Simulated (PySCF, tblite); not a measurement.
# C4H9GeNSi: geometry, infrared bands and NMR shifts

What infrared bands and NMR shifts should C4H9GeNSi (`N#CC/C=[CH]\[GeH2][SiH3]`) show?

The runs use tblite 0.8.0 and PySCF 2.14.0, with density-fitted response routines of our own; the level of theory stands in each step. All values are computed, except where a source is named. Atoms are numbered from 0 throughout.

### Step 1. The molecule as given

16 atoms, charge 0, multiplicity 1; geometry from: force field or distance geometry start.

Bonds of the start (Å): N0–C1 1.17, C1–C2 1.44, C2–C3 1.49, C3–C4 1.34, C4–Ge5 1.91, Ge5–Si6 2.31, C2–H7 1.11, C2–H8 1.11, C3–H9 1.10, C4–H10 1.08, Ge5–H11 1.54, Ge5–H12 1.58, Si6–H13 1.49, Si6–H14 1.47, Si6–H15 1.47.

### Step 2. Relaxing the molecule with GFN2-xTB

What the job is given:

```
{"job": {"kind": "relax", "xc": "GFN2-xTB", "basis": "xTB"}, "charge": 0, "multiplicity": 1}
N      3.876100     1.410900     0.907700
C      3.074000     0.848100     0.270500
C      2.091000     0.128600    -0.502300
C      1.425400    -0.968400     0.250000
C      0.102100    -0.985400     0.476800
Ge    -0.905600     0.470800    -0.246000
Si    -3.140200    -0.013100     0.084100
H      2.576400    -0.344000    -1.384500
H      1.359400     0.855800    -0.921500
H      1.992000    -1.812800     0.673200
H     -0.332000    -1.809600     1.027400
H     -0.572900     0.796500    -1.717900
H     -0.652300     1.806900     0.553900
H     -3.255300    -1.281400     0.857900
H     -3.882100    -0.181900    -1.172500
H     -3.763600     1.088000     0.831600
```

Started as:

```console
$ OMP_NUM_THREADS=1 python probes_run.py task.json out
```

This one command runs all jobs of the session in turn.

Log:

```text
step      E/eV     max force
  0    -534.29278    3.106
  1    -534.15015   10.439
  2    -534.45639    1.507
  3    -534.49964    1.209
  4    -534.55171    0.680
  5    -534.60461    0.457
  6    -534.62253    0.425
  7    -534.64974    0.338
  8    -534.65996    0.256
  9    -534.67151    0.249
 10    -534.67993    0.236
 11    -534.68933    0.230
 12    -534.69927    0.267
 13    -534.71086    0.287
 14    -534.72064    0.240
 15    -534.72665    0.159
 16    -534.73017    0.129
 17    -534.73297    0.122
 18    -534.73571    0.157
 19    -534.73821    0.146
 20    -534.74025    0.113
 21    -534.74207    0.104
 22    -534.74383    0.101
 23    -534.74547    0.087
 24    -534.74690    0.084
 25    -534.74803    0.071
 26    -534.74881    0.061
 27    -534.74927    0.046
 28    -534.74954    0.039
 29    -534.74976    0.037
 30    -534.75001    0.047
 31    -534.75026    0.048
 32    -534.75048    0.042
 33    -534.75067    0.040
 34    -534.75087    0.039
 35    -534.75108    0.042
 36    -534.75127    0.036
 37    -534.75143    0.032
 38    -534.75158    0.036
 39    -534.75171    0.040
 40    -534.75182    0.032
 41    -534.75191    0.025
 42    -534.75201    0.032
 43    -534.75212    0.030
 44    -534.75224    0.033
 45    -534.75233    0.025
 46    -534.75240    0.020
 47    -534.75247    0.027
 48    -534.75255    0.030
 49    -534.75266    0.040
 50    -534.75278    0.039
 51    -534.75289    0.029
 52    -534.75299    0.025
 53    -534.75309    0.030
 54    -534.75320    0.036
 55    -534.75330    0.030
 56    -534.75338    0.022
 57    -534.75344    0.024
 58    -534.75352    0.033
 59    -534.75361    0.040
 60    -534.75374    0.038
 61    -534.75388    0.034
 62    -534.75402    0.030
 63    -534.75415    0.030
 64    -534.75427    0.034
 65    -534.75437    0.028
 66    -534.75446    0.035
 67    -534.75454    0.034
 68    -534.75463    0.028
 69    -534.75472    0.027
 70    -534.75478    0.022
 71    -534.75482    0.012
 72    -534.75484    0.012
 73    -534.75486    0.019
 74    -534.75490    0.022
 75    -534.75494    0.020
 76    -534.75498    0.013
 77    -534.75500    0.010
```

The steps of the relaxation: (not every step is listed) (the energy doesn't fall at every step)

```csv
step,energy from step 0 (eV),largest force (eV/Å)
0,0.0000,3.1056
1,0.1426,10.4394
2,-0.1636,1.5067
3,-0.2069,1.2093
4,-0.2589,0.6797
5,-0.3118,0.4571
6,-0.3297,0.4247
7,-0.3570,0.3378
8,-0.3672,0.2559
14,-0.4279,0.2399
20,-0.4475,0.1133
26,-0.4560,0.0614
32,-0.4577,0.0417
38,-0.4588,0.0364
44,-0.4595,0.0334
50,-0.4600,0.0389
56,-0.4606,0.0216
62,-0.4612,0.0303
68,-0.4619,0.0277
72,-0.4621,0.0124
73,-0.4621,0.0185
74,-0.4621,0.0223
75,-0.4622,0.0204
76,-0.4622,0.0135
77,-0.4622,0.0102
```

Close pairs (by a distance rule), those that changed most:

```csv
bond,before (Å),after (Å),change (Å)
Ge5–H12,1.578,1.514,-0.063
C4–Ge5,1.913,1.964,+0.051
Ge5–Si6,2.310,2.340,+0.029
N0–C1,1.169,1.143,-0.026
Si6–H13,1.490,1.465,-0.026
Ge5–H11,1.544,1.519,-0.025
C2–H8,1.113,1.094,-0.019
C3–C4,1.343,1.324,-0.018
```

The final coordinates are the input of the step that follows.

### Step 3. Harmonic vibrations with GFN2-xTB

What the job is given:

```
{"job": {"kind": "ir", "xc": "GFN2-xTB", "basis": "xTB"}, "charge": 0, "multiplicity": 1}
N      3.910696     1.239986     1.109453
C      3.186291     0.751477     0.372526
C      2.266412     0.112797    -0.534818
C      1.459698    -0.917038     0.201593
C      0.147111    -0.850973     0.365762
Ge    -1.086374     0.532142    -0.283107
Si    -3.309916    -0.037103     0.170172
H      2.848461    -0.357621    -1.334632
H      1.605667     0.872593    -0.963569
H      2.037007    -1.736646     0.617404
H     -0.321187    -1.654975     0.923460
H     -0.781074     0.730260    -1.757768
H     -0.605819     1.848191     0.291967
H     -3.342466    -1.283532     0.938564
H     -4.045328    -0.245551    -1.076770
H     -3.976778     1.004938     0.948352
```

Log:

```text
mode    cm-1     km/mol
  1     -23.4      0.16
  2      15.1      2.72
  3      33.8      1.99
  4      74.3      0.59
  5     146.2      2.57
  6     163.6      3.14
  7     284.7     10.71
  8     340.6     29.30
  9     368.8      7.61
 10     375.7      4.19
 11     450.6     11.78
 12     475.0     54.83
 13     475.7      9.09
 14     522.4      5.79
 15     589.5    116.25
 16     648.5     15.85
 17     676.4    757.09
 18     741.1     45.16
 19     781.6    123.60
 20     786.5    149.00
 21     792.3    388.61
 22     888.6    132.71
 23     912.1      5.64
 24     940.1      0.29
 25     981.6      3.14
 26    1037.4     11.24
 27    1108.8      2.60
 28    1220.0      2.49
 29    1246.9     20.72
 30    1322.2     10.29
 31    1396.2      6.96
 32    1671.0     67.66
 33    1847.9    350.12
 34    1914.1    509.51
 35    2244.7    244.42
 36    2262.2    258.68
 37    2272.1    345.19
 38    2410.2    252.33
 39    2936.1     11.39
 40    2947.9      7.34
 41    3001.4     35.01
 42    3019.9     75.79
```

The strongest bands and the atoms that carry them (share of the mass-weighted mode):

```csv
cm⁻¹,km/mol,atoms
676,757.1,"H11 39 %, C4 19 %, H12 19 %"
792,388.6,"H13 34 %, H14 24 %, H15 18 %"
1848,350.1,"H11 73 %, H12 26 %"
1914,509.5,"H12 73 %, H11 26 %"
2245,244.4,H13 96 %
2262,258.7,H14 89 %
2272,345.2,H15 89 %
2410,252.3,"C1 60 %, N0 39 %"
```

### Step 4. Shielding tensors: PBE0/pcSseg-1

Settings changed since step 3:

```diff
@@ -1,2 +1,2 @@
-{"job": {"kind": "ir", "xc": "GFN2-xTB", "basis": "xTB"}, "charge": 0, "multiplicity": 1}
+{"job": {"kind": "nmr", "xc": "PBE0", "basis": "pcSseg-1"}, "charge": 0, "multiplicity": 1}
 N      3.910696     1.239986     1.109453
```

Method: GIAO PBE0/pcSseg-1 NMR shielding, non-relativistic, gas phase.

Log:

```text
coarse grid: 61920 points
cycle   1  E = -2578.0462102678  dE = -1.238e-02  |g| = 9.442e-01  |ddm| = 3.769e+00
cycle   2  E = -2577.8935335801  dE =  1.527e-01  |g| = 1.229e+00  |ddm| = 1.311e+00
cycle   3  E = -2578.1024054541  dE = -2.089e-01  |g| = 4.022e-01  |ddm| = 1.002e+00
cycle   4  E = -2578.1355157574  dE = -3.311e-02  |g| = 8.208e-02  |ddm| = 2.764e-01
cycle   5  E = -2578.1365974096  dE = -1.082e-03  |g| = 1.158e-02  |ddm| = 6.904e-02
cycle   6  E = -2578.1366301622  dE = -3.275e-05  |g| = 3.053e-03  |ddm| = 1.416e-02
cycle   7  E = -2578.1366320782  dE = -1.916e-06  |g| = 8.994e-04  |ddm| = 3.282e-03
final grid: 129136 points
cycle   8  E = -2578.1366466820  dE =  1.041e-07  |g| = 1.218e-03  |ddm| = 2.389e-03
cycle   9  E = -2578.1366461139  dE =  5.681e-07  |g| = 2.046e-03  |ddm| = 2.274e-03
cycle  10  E = -2578.1366469710  dE = -8.570e-07  |g| = 3.850e-04  |ddm| = 1.427e-03
cycle  11  E = -2578.1366470028  dE = -3.182e-08  |g| = 5.058e-05  |ddm| = 2.793e-04
cycle  12  E = -2578.1366470034  dE = -6.239e-10  |g| = 1.354e-05  |ddm| = 5.356e-05
converged SCF energy = -2578.1366470034

GIAO shielding tensors (ppm)
atom      isotropic    diamagn.    paramagn.     s11        s22        s33       span
  0 N      -34.149     339.325    -373.474   -206.019   -191.929    295.501    501.521
  1 C       66.271     260.038    -193.767    -48.196    -46.649    293.657    341.852
  2 C      163.202     248.758     -85.556    151.710    163.496    174.400     22.691
  3 C       40.149     256.688    -216.540    -84.000     54.651    149.794    233.794
  4 C       51.353     260.985    -209.632    -53.735     51.021    156.772    210.507
  5 Ge    1637.559    2759.424   -1121.865   1588.224   1600.861   1723.592    135.368
  6 Si     460.569     879.432    -418.863    447.850    460.596    473.261     25.411
  7 H       28.686      26.678       2.009     24.200     27.386     34.474     10.274
  8 H       28.570      31.313      -2.742     23.727     27.934     34.051     10.324
  9 H       24.994      31.653      -6.659     22.239     24.353     28.389      6.150
 10 H       25.649      33.757      -8.108     22.400     25.009     29.538      7.138
 11 H       27.567      30.831      -3.265     20.357     23.873     38.469     18.112
 12 H       27.453      31.098      -3.645     20.189     23.618     38.552     18.363
 13 H       28.056      28.012       0.043     23.899     26.430     33.839      9.940
 14 H       28.013      27.504       0.509     23.954     25.756     34.331     10.377
 15 H       27.997      27.568       0.429     23.996     25.686     34.309     10.313
```

Wall time 61 s (1 thread of Arm Neoverse N1, shared host); peak memory 0.81 GiB.

The references, computed at this level on geometries of the same kind, shield at (ppm): ¹H TMS 31.72, ¹³C TMS 186.9, ²⁹Si TMS 349.2, ¹⁵N NH3 267.7, ⁷³Ge GeMe4 1331. Their shielding less the atom's gives the shift. The references are single molecules in the gas phase, so shifts against H2O, NH3, PH3, H3PO4 or CFCl3 are not on the usual liquid scales and can be off by tens of ppm. Atoms listed in one row are averaged.

```csv
atoms,environment,σ (ppm),δ (ppm)
C3,alkene CH,40.1,146.8
C4,alkene CH,51.4,135.6
C1,nitrile carbon,66.3,120.7
C2,allylic sp3 CH2,163.2,23.7
H9,hydrogen on an alkene CH,24.99,6.72
H10,hydrogen on an alkene CH,25.65,6.07
"H11, H12","hydrogen on a germanium bonded to C, Si",27.51,4.21
"H13, H14, H15",hydrogen on a silicon bonded to Ge,28.02,3.69
"H7, H8",hydrogen on an allylic sp3 CH2,28.63,3.09
N0,nitrile nitrogen,-34.1,301.9
Ge5,"germanium bonded to C, Si, 2 H",1638,-307
Si6,"silicon bonded to Ge, 3 H",460.6,-111.4
```

Charges from the same density, by scheme (e):

```csv
atoms,Mulliken,IAO,Hirshfeld,ESP fit
N0,-0.25,-0.25,-0.23,-0.48
C1,0.06,0.15,0.08,0.40
C2,-0.19,-0.30,-0.04,-0.21
C3,-0.11,-0.11,-0.03,-0.09
C4,-0.42,-0.38,-0.13,-0.30
Ge5,0.01,0.32,0.24,0.21
Si6,0.40,0.32,0.23,0.24
```

Mayer bond orders: N0–C1 3.06, C1–C2 1.00, C2–C3 1.02, C3–C4 1.93, C4–Ge5 0.85, Ge5–Si6 0.90.

### Step 5. Results

| quantity | value |
| --- | --- |
| strongest single infrared mode (GFN2-xTB) | 676 cm⁻¹, 757 km/mol |
| zero-point energy (GFN2-xTB) | 66.2 kcal/mol |
| ¹³C shifts against TMS (PBE0/pcSseg-1) | 146.8, 135.6, 120.7, 23.7 ppm |
| ¹H shifts against TMS (PBE0/pcSseg-1, means over atoms taken as alike) | 6.72, 6.07, 4.21, 3.69, 3.09 ppm |
| ¹⁵N shifts against NH3 (PBE0/pcSseg-1) | 301.9 ppm |
| ⁷³Ge shifts against GeMe4 (PBE0/pcSseg-1) | -307 ppm |
| ²⁹Si shifts against TMS (PBE0/pcSseg-1) | -111.4 ppm |

What this shows: The optimisation took 77 steps and gained 0.462 eV; among the close pairs (by a distance rule), Ge5–H12 changed most, from 1.578 to 1.514 Å. The lowest mode is imaginary (23i cm⁻¹), so the xTB geometry is not a minimum. The strongest single mode, at 676 cm⁻¹, has its largest shares on H11, C4 and H12 (the list is cut at 3 atoms). GFN2-xTB is a fitted tight-binding method: band positions and strengths are rough. Its intensities can rank the bands wrongly. At PBE0/pcSseg-1: The widest tensor belongs to N0: span 502 ppm, with a paramagnetic part of -373 ppm. Spin-orbit coupling is left out, which matters for shieldings and couplings at and beside the heavy atoms.
